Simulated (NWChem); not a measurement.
```json
[
 {"": "A", "SMILES": "C(Br)(Br)(Br)F", "formula": "CBr3F", "geometry optimised at": "PBE0/def2-SVP"},
 {"": "B", "SMILES": "ClC(Cl)C", "formula": "C2H4Cl2", "geometry optimised at": "PBE0/def2-SVP"},
 {"": "C", "SMILES": "[SiH3]Cl", "formula": "SiH3Cl", "geometry optimised at": "PBE0/def2-SVP"},
 {"": "D", "SMILES": "O=S(=O)=O", "formula": "SO3", "geometry optimised at": "PBE0/def2-SVP"}
]
```

Question: Rank by dipole moment, lowest first, as NWChem gives it at CAM-B3LYP/def2-TZVPD.

Answer: D (0.00 D), A (0.47 D), C (1.35 D), B (2.09 D)
